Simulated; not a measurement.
Runs of the program on SrB3Pt. It takes space group Pm-3m (No. 221, cubic). The conventional cell has a = 4.541 Å, b = 4.541 Å, c = 4.541 Å, α = 90.00°, β = 90.00°, γ = 90.00°. Sr (site symmetry m-3m) has 6 B at 2.27 Å as nearest neighbours. B (site symmetry 4/mmm) is surrounded by 2 Sr at 2.27 Å. Pt (site symmetry m-3m) has 12 B at 3.21 Å as nearest neighbours. The cell was built by a generator and needn't be a form met in nature.

```csv
level,U,cell,target pressure (GPa),hubbard projectors,double counting,gap on the mesh (eV),pressure (GPa),relaxed volume (Å³/atom)
PBEsol,-,relaxed to 5 GPa,5,-,-,none,5.0,-
PBE+U,Pt d U = 6 eV,relaxed,-,ortho-atomic (the default),fll (the default),none,0.0,(a)
PBEsol,-,relaxed to 2 GPa,2,-,-,none,2.0,-
PBEsol,-,relaxed,-,-,-,none,0.0,16.06
PBE+U,Pt d U = 5 eV,relaxed,-,ortho-atomic (the default),fll (the default),none,0.0,22.44
PBE+U,Pt d U = 8 eV,relaxed,-,ortho-atomic (the default),fll (the default),none,0.0,23.92
```

Alike in all rows: task relaxation of cell and atoms; potentials or basis built-in PAW; no spin polarisation; k mesh 5 × 5 × 5; cutoff (eV) 420; smearing fermi-dirac 0.05 eV.

Problem. Fill in the values left out.

Solution. (a) 22.94.

Caveats: the plane-wave basis is chosen anew once the cell has moved, so the energies of steps on either side of that aren't comparable; the volume moved by over 15 % (some runs); the PAW data sets come from PBE, with cores solved anew for the run's functional, which leaves a small shift of forces and pressure (some runs); U without spin polarisation on a metal has little footing (some runs); the U is typed as a test and isn't derived for this compound (some runs).

A k mesh can miss the band edges, and the runs leave out spin-orbit coupling on Pt, Sr.

A gap of «none» marks a metal or a gap under the smearing width.

Wall time of the runs with 5 atoms in the input: PBEsol cell relaxation (3 runs), 2.5 to 2.9 s each; PBE+U cell relaxation (3 runs), 5.4 to 7.8 s each. They ran on 2 threads of AMD EPYC 9R45 (Zen 5). Launch command: `dft run input.yaml --threads 2 --pin off --max-ram 5632MiB --backend cpu --events-out ev --progress --plain --runs-dir out`. This isn't a like-for-like benchmark. The hosts were shared, and the program was a development build.
